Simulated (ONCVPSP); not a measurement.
**An ONCV potential for mercury, from input to tests**

Task: generate the file, and judge it by its errors in other configurations, its logarithmic derivatives, its ghosts and its cutoff.

The numbers are computed with ONCVPSP 4.0.1.1 (patched build) (PBE, scalar-relativistic, spin-unpolarised reference atom).

## 1. The design

The settings as typed:

- element: mercury (Hg, Z = 80)
- type: optimised norm-conserving Vanderbilt (ONCV)
- frozen core: [Kr] 4d10 4f14
- valence charge: 20
- reference configuration: 5s2 5p6 5d10 6s2
- partial waves: 5s+6s: rc 1.70 bohr, ncon 5, nbas 9, qcut 7 1/bohr, 3 projectors, debl 0.5 Ha; 5p: rc 1.10 bohr, ncon 4, nbas 7, qcut 7.6 1/bohr, 1 projector; 5d: rc 1.35 bohr, ncon 5, nbas 10, qcut 6.4 1/bohr, 2 projectors, debl 3.5 Ha
- local potential: polynomial inside 1.05 bohr (lpopt 5, dvloc0 -1 Ha)
- core correction: not asked for

## 2. The generation run

Hg.dat reads:

```
# ATOM AND REFERENCE CONFIGURATION
# atsym  z   nc   nv     iexc    psfile
  Hg 80.00   10    4        4      upf
#
#   n    l    f
    1    0    2.00
    2    0    2.00
    2    1    6.00
    3    0    2.00
    3    1    6.00
    3    2   10.00
    4    0    2.00
    4    1    6.00
    4    2   10.00
    4    3   14.00
    5    0    2.00
    5    1    6.00
    5    2   10.00
    6    0    2.00
#
# PSEUDOPOTENTIAL AND OPTIMIZATION
# lmax
    2
#
#   l,   rc,      ep,       ncon, nbas, qcut
    0    1.70    0.00    5    9    7.00
    1    1.10    0.00    4    7    7.60
    2    1.35    0.00    5   10    6.40
#
# LOCAL POTENTIAL
# lloc, lpopt,  rc(5),   dvloc0
    4    5    1.05   -1.00
#
# VANDERBILT-KLEINMAN-BYLANDER PROJECTORs
# l, nproj, debl
    0    3    0.50
    1    1    3.40
    2    2    3.50
#
# MODEL CORE CHARGE
# icmod, fcfact, rcfact
    0    0.00    0.00
#
# LOG DERIVATIVE ANALYSIS
# epsh1, epsh2, depsh
   -6.00    5.00    0.04
#
# OUTPUT GRID
# rlmax, drl
    6.00    0.01
#
# TEST CONFIGURATIONS
# ncnf
    4
# nvcnf
#   n    l    f
    4
    5    0    2.00
    5    1    6.00
    5    2   10.00
    6    0    1.00
#
    4
    5    0    2.00
    5    1    6.00
    5    2   10.00
    6    0    0.00
#
    4
    5    0    2.00
    5    1    6.00
    5    2    9.00
    6    0    0.00
#
    5
    5    0    2.00
    5    1    6.00
    5    2   10.00
    6    0    1.00
    6    1    1.00
#
```

Launch:

```sh
$ oncvpsp.x < Hg.dat > Hg.out
```

Output in Hg.out (without the consistency checks and plot data):

```text
ONCVPSP  (Optimized Norm-Conservinng Vanderbilt PSeudopotential)
scalar-relativistic version 4.0.1.1, modified

#   n    l    f        energy (Ha)
    1    0    2.00    -3.0571099E+03
    2    0    2.00    -5.4180786E+02
    2    1    6.00    -4.6712143E+02
    3    0    2.00    -1.2857234E+02
    3    1    6.00    -1.0699901E+02
    3    2   10.00    -8.4329248E+01
    4    0    2.00    -2.8269624E+01
    4    1    6.00    -2.1198520E+01
    4    2   10.00    -1.2816109E+01
    4    3   14.00    -3.5237947E+00
    5    0    2.00    -4.3431259E+00
    5    1    6.00    -2.4444131E+00
    5    2   10.00    -3.6236400E-01
    6    0    2.00    -2.5051602E-01

Reference configufation results
  iterations    27
  all-electron total energy (Ha)   -1.96227115D+04

Begin loop to  construct optimized pseudo wave functions
and semi-local pseudopoentials for all angular momenta

   Wellstate for l =  0  n =  7
     eigenvalue =   0.2495
     asymptotic potential =   0.7495
     half-point radius =  7.1399

Calculating optimized projector #   1

 for l=   0

    Fraction of norm inside rc  0.987526
    Optimizing pswf for qcut=   6.99 a_B^-1,  ecut=  24.44 Ha
    Residual kinetic energy error=  9.19D-05 Ha

    Energy error per electron        Cutoff
         Ha          eV             Ha
         0.01000     0.27211       14.37
         0.00100     0.02721       19.77
         0.00010     0.00272       24.27
         0.00001     0.00027       75.32

Calculating optimized projector #   2

 for l=   0

    Fraction of norm inside rc  0.129375
    Optimizing pswf for qcut=   6.99 a_B^-1,  ecut=  24.44 Ha
    Residual kinetic energy error=  1.13D-04 Ha

    Energy error per electron        Cutoff
         Ha          eV             Ha
         0.01000     0.27211       11.04
         0.00100     0.02721       19.51
         0.00010     0.00272       25.34
         0.00001     0.00027       82.36

Calculating optimized projector #   3

 for l=   0

    Fraction of norm inside rc  0.056436
    Optimizing pswf for qcut=   6.99 a_B^-1,  ecut=  24.44 Ha
    Residual kinetic energy error=  5.81D-05 Ha

    Energy error per electron        Cutoff
         Ha          eV             Ha
         0.01000     0.27211        6.03
         0.00100     0.02721       18.12
         0.00010     0.00272       23.29
         0.00001     0.00027       38.24

Calculating optimized projector #   1

 for l=   1

    Fraction of norm inside rc  0.614098
    Optimizing pswf for qcut=   7.61 a_B^-1,  ecut=  28.97 Ha
    Residual kinetic energy error=  1.28D-02 Ha

    Energy error per electron        Cutoff
         Ha          eV             Ha
         0.01000     0.27211       30.81
         0.00100     0.02721      103.85
         0.00010     0.00272      124.80
         0.00001     0.00027      170.60

   Wellstate for l =  2  n =  7
     eigenvalue =   3.1376
     asymptotic potential =   3.6376
     half-point radius =  3.0986

Calculating optimized projector #   1

 for l=   2

    Fraction of norm inside rc  0.480728
    Optimizing pswf for qcut=   6.40 a_B^-1,  ecut=  20.46 Ha
    Residual kinetic energy error=  1.34D-03 Ha

    Energy error per electron        Cutoff
         Ha          eV             Ha
         0.01000     0.27211       16.63
         0.00100     0.02721       20.99
         0.00010     0.00272       36.86
         0.00001     0.00027       88.96

Calculating optimized projector #   2

 for l=   2

    Fraction of norm inside rc  0.076169
    Optimizing pswf for qcut=   6.40 a_B^-1,  ecut=  20.46 Ha
    Residual kinetic energy error=  2.25D-03 Ha

    Energy error per electron        Cutoff
         Ha          eV             Ha
         0.01000     0.27211       17.30
         0.00100     0.02721       22.10
         0.00010     0.00272       34.01
         0.00001     0.00027       64.05

Construct Vanderbilt / Kleinmman-Bylander projectors

B matrix Hermiticity error, ll=   0
   1   2    7.8031E-04
   1   3   -5.7290E-04
   2   3    2.2158E-05

  Orthonormal projector coefficients  3.5759E+03  1.5553E+01  2.7247E+00

B matrix Hermiticity error, ll=   2
   1   2   -5.1577E-04

  Orthonormal projector coefficients  8.9798E+00  1.2907E+00

Pseudoatom total energy -154.447712

Diagnostic tests using Vanderbilt-Kleinman-Bylander pseudopotentials
  1 or more projectors used as specified by nproj input data

   l    rcore       rmatch      e in        delta e   norm test  slope test

   0   1.7015930   1.7532570  -4.3431259   0.0000045   1.0003311   1.0002976
   0   1.7015930   1.7532570  -0.2505160   0.0000023   1.0000416   1.0000324
   0   1.7015930   1.7532570   0.2494840   0.0000140   1.0002336   1.0002336

   1   1.1061170   1.1397011  -2.4444131  -0.0000550   0.9999942   1.0000429

   2   1.3556027   1.3967617  -0.3623640   0.0000049   1.0001232   1.0001498
   2   1.3556027   1.3967617   3.1376360   0.0000273   1.0005762   1.0005762

 Testing for bound ghosts
   n   l    E NL Schr. Eq   E Basis Diag.   E Cutoff

   1   0       -4.343121       -4.343121    155.78
   2   0       -0.250514       -0.225812    155.78

   2   1       -2.444468       -2.443846    126.04

   3   2       -0.362359       -0.354431    301.27

 Testing for highly-localized positive-energy ghosts
       l    <radius>/rc     E Basis Diag.   E Cutoff

       0        0.290278       11.883250    155.78  WARNING - GHOST(+)

       0        0.366504     3626.850629    155.78  WARNING - GHOST(+)

Test configuration 0

   n   l     f        eae           eps        diff
   1   0  2.0000-3057.10986604
   2   0  2.0000 -541.80785834
   2   1  6.0000 -467.12143130
   3   0  2.0000 -128.57233851
   3   1  6.0000 -106.99900870
   3   2 10.0000  -84.32924789
   4   0  2.0000  -28.26962435
   4   1  6.0000  -21.19851959
   4   2 10.0000  -12.81610892
   4   3 14.0000   -3.52379465
   5   0  2.0000   -4.34312593   -4.34312143    4.49D-06
   5   1  6.0000   -2.44441305   -2.44446805   -5.50D-05
   5   2 10.0000   -0.36236400   -0.36235912    4.88D-06
   6   0  2.0000   -0.25051602   -0.25051376    2.26D-06

    Total energies and differences
      AE_ref= -1.96227115D+04  AE_tst= -1.96227115D+04  dif=  0.00D+00
      PS_ref= -1.54447712D+02  PS_tst= -1.54447712D+02  dif=  8.53D-14
      PSP excitation error= -8.53D-14

Test configuration 1

   n   l     f        eae           eps        diff
   1   0  2.0000-3057.44386625
   2   0  2.0000 -542.13923203
   2   1  6.0000 -467.45285296
   3   0  2.0000 -128.90426274
   3   1  6.0000 -107.33094002
   3   2 10.0000  -84.66095667
   4   0  2.0000  -28.60197174
   4   1  6.0000  -21.53085126
   4   2 10.0000  -13.14835009
   4   3 14.0000   -3.85607981
   5   0  2.0000   -4.67663312   -4.67778756   -1.15D-03
   5   1  6.0000   -2.77914496   -2.77953934   -3.94D-04
   5   2 10.0000   -0.69244221   -0.69236777    7.44D-05
   6   0  1.0000   -0.54069072   -0.54077626   -8.55D-05

    Total energies and differences
      AE_ref= -1.96227115D+04  AE_tst= -1.96223187D+04  dif=  3.93D-01
      PS_ref= -1.54447712D+02  PS_tst= -1.54054755D+02  dif=  3.93D-01
      PSP excitation error= -1.81D-04

Test configuration 2

   n   l     f        eae           eps        diff
   1   0  2.0000-3057.81905312
   2   0  2.0000 -542.51082880
   2   1  6.0000 -467.82452372
   3   0  2.0000 -129.27630691
   3   1  6.0000 -107.70299208
   3   2 10.0000  -85.03275087
   4   0  2.0000  -28.97435392
   4   1  6.0000  -21.90318656
   4   2 10.0000  -13.52053633
   4   3 14.0000   -4.22823572
   5   0  2.0000   -5.04935027   -5.05215970   -2.81D-03
   5   1  6.0000   -3.15256313   -3.15348154   -9.18D-04
   5   2 10.0000   -1.05771192   -1.05758196    1.30D-04

    Total energies and differences
      AE_ref= -1.96227115D+04  AE_tst= -1.96216214D+04  dif=  1.09D+00
      PS_ref= -1.54447712D+02  PS_tst= -1.53357010D+02  dif=  1.09D+00
      PSP excitation error= -5.88D-04

Test configuration 3

   n   l     f        eae           eps        diff
   1   0  2.0000-3058.38430857
   2   0  2.0000 -543.07789026
   2   1  6.0000 -468.39159278
   3   0  2.0000 -129.84095612
   3   1  6.0000 -108.26762353
   3   2 10.0000  -85.59784889
   4   0  2.0000  -29.53717488
   4   1  6.0000  -22.46585018
   4   2 10.0000  -14.08309019
   4   3 14.0000   -4.79008108
   5   0  2.0000   -5.60160813   -5.60463120   -3.02D-03
   5   1  6.0000   -3.69512929   -3.69606626   -9.37D-04
   5   2  9.0000   -1.56104635   -1.56098857    5.78D-05

    Total energies and differences
      AE_ref= -1.96227115D+04  AE_tst= -1.96203158D+04  dif=  2.40D+00
      PS_ref= -1.54447712D+02  PS_tst= -1.52051223D+02  dif=  2.40D+00
      PSP excitation error= -8.04D-04

Test configuration 4

   n   l     f        eae           eps        diff
   1   0  2.0000-3057.19287276
   2   0  2.0000 -541.88927239
   2   1  6.0000 -467.20282655
   3   0  2.0000 -128.65429174
   3   1  6.0000 -107.08095992
   3   2 10.0000  -84.41105188
   4   0  2.0000  -28.35192339
   4   1  6.0000  -21.28079991
   4   2 10.0000  -12.89832208
   4   3 14.0000   -3.60604426
   5   0  2.0000   -4.42623203   -4.42317497    3.06D-03
   5   1  6.0000   -2.52812400   -2.52470402    3.42D-03
   5   2 10.0000   -0.44220044   -0.43871130    3.49D-03
   6   0  1.0000   -0.30838828   -0.30598349    2.40D-03
   6   1  1.0000   -0.07636088   -0.07779947   -1.44D-03

    Total energies and differences
      AE_ref= -1.96227115D+04  AE_tst= -1.96224895D+04  dif=  2.22D-01
      PS_ref= -1.54447712D+02  PS_tst= -1.54228767D+02  dif=  2.19D-01
      PSP excitation error=  3.00D-03
```

Run time: 6.9 s. Hardware: 1 thread of Neoverse-N1, shared host.

All-electron and pseudo partial waves u(r) = r·R(r), from the program's wave files:

```csv
r (bohr),5s AE,5s PS
0.085,0.1001,0.1674
0.170,0.3171,0.3325
0.255,-0.4833,0.4927
0.340,-0.6888,0.6446
0.425,-0.2963,0.7838
0.510,0.2758,0.9045
0.595,0.7659,1.0000
0.680,1.0857,1.0648
0.765,1.2388,1.0952
0.850,1.2644,1.0907
0.935,1.2047,1.0535
1.020,1.0962,0.9879
1.105,0.9654,0.9000
1.190,0.8302,0.7973
1.275,0.7012,0.6878
1.360,0.5841,0.5800
1.445,0.4813,0.4804
1.530,0.3933,0.3931
1.615,0.3191,0.3190
1.700,0.2575,0.2574
1.785,0.2068,0.2068
1.870,0.1656,0.1655
1.955,0.1321,0.1320
2.040,0.1051,0.1051
2.125,0.0834,0.0834
2.210,0.0661,0.0661
```

## 3. The configuration tests of the same run

The tests as a table, with energies relative to 5s2 5p6 5d10 6s2.

```csv
valence configuration,charge,ΔE all-electron (eV),error AE − PS (meV)
5s2 5p6 5d10 6s1,+1,10.688,-4.9
5s2 5p6 5d10 6s0,+2,29.664,-16
5s2 5p6 5d9 6s0,+3,65.190,-22
5s2 5p6 5d10 6s1 6p1,0,6.039,+82
```

## 4. Logarithmic derivatives

Taken from the files of the generation run. The phase is arctan(r·R′/R) of the radial function R, unwrapped, with energies in Ha. A pole is an energy at which the radial function vanishes at the test radius. The pseudo phase is shifted by a multiple of π to meet the all-electron one at the reference energy. Levels narrower than the energy grid can be missing from the poles. The last column is the largest difference on the grid between −0.5 and +0.5 Ha.

| channel | radius (bohr) | reference (Ha) | poles AE | poles PS | window around the reference with phases within 0.05 rad (Ha) | largest difference near zero (rad) |
| --- | --- | --- | --- | --- | --- | --- |
| s | 1.72 | -0.25 | -4.19, 4.74 | -4.19, 4.75 | the whole range | 0.000 |
| p | 1.12 | -2.44 | 2.33 | 1.58 | below 2.2 | 0.016 |
| d | 1.37 | -0.36 | 2.63 | 2.63 | the whole range | 0.000 |

Phases (rad) along the scan:

```csv
E (Ha),p AE,p PS,d AE,d PS
-5.96,0.714,0.686,1.261,1.260
-5.40,0.490,0.458,1.233,1.232
-4.84,0.166,0.133,1.198,1.197
-4.28,-0.238,-0.261,1.151,1.150
-3.72,-0.615,-0.625,1.085,1.084
-3.16,-0.892,-0.895,0.986,0.986
-2.60,-1.080,-1.080,0.825,0.824
-2.04,-1.207,-1.208,0.534,0.533
-1.48,-1.298,-1.300,0.013,0.012
-0.92,-1.365,-1.370,-0.605,-0.605
-0.36,-1.417,-1.426,-1.009,-1.009
0.20,-1.459,-1.473,-1.229,-1.229
0.76,-1.494,-1.514,-1.359,-1.359
1.32,-1.525,-1.553,-1.444,-1.444
1.88,-1.551,-1.592,-1.506,-1.506
2.44,-1.575,-1.636,-1.556,-1.556
3.00,-1.598,-1.690,-1.599,-1.599
3.56,-1.619,-1.773,-1.637,-1.637
4.12,-1.640,-1.942,-1.676,-1.676
4.68,-1.660,-2.542,-1.717,-1.718
```

## 5. Convergence and ghost test

From the same output: the cutoffs (Ha) at which the residual kinetic energy of the hardest occupied pseudo-wave falls to 1 and 0.1 mHa per electron are 104 Ha and 125 Ha.

The program's own ghost test: no bound ghost flagged; GHOST(+) flagged for s at 323.4 eV, s at 98691.6 eV.

Cutoff (Ha) at which the first wave of each channel reaches a given error (Ha per electron):

```csv
error,s,p,d
1.0e-02,14.4,30.8,16.6
3.2e-03,17.5,64.2,18.9
1.0e-03,19.8,103.8,21.0
3.2e-04,22.0,115.5,24.5
1.0e-04,24.3,124.8,36.9
3.2e-05,51.7,134.9,58.2
1.0e-05,75.3,170.6,89.0
```

## 6. Outcome

| quantity | value |
| --- | --- |
| cutoffs for 1 and 0.1 mHa per electron, occupied waves | 104 Ha and 125 Ha |
| bound ghosts | none found |
| GHOST(+) flags | s at 323 eV (1 near or above the test basis's cutoff) |
| largest test error (AE − PS) | +82 meV, for 5s2 5p6 5d10 6s1 6p1 |
| largest phase difference near zero energy, channels read | 0.016 rad |

What this shows: By total energies transferability is fair: the largest error is 82 meV on 6.0 eV, for 5s2 5p6 5d10 6s1 6p1. By its cutoff, 104 Ha for the looser tolerance, it is very hard. At the looser tolerance the 5p wave is the slowest; 5d needs 21 Ha. No bound ghost shows below the valence levels. Near zero energy the phases of the channels with partial waves agree within 0.016 rad. The program also flags highly localised states, GHOST(+) (s). These are tests on the free atom; a crystal test is still owed.
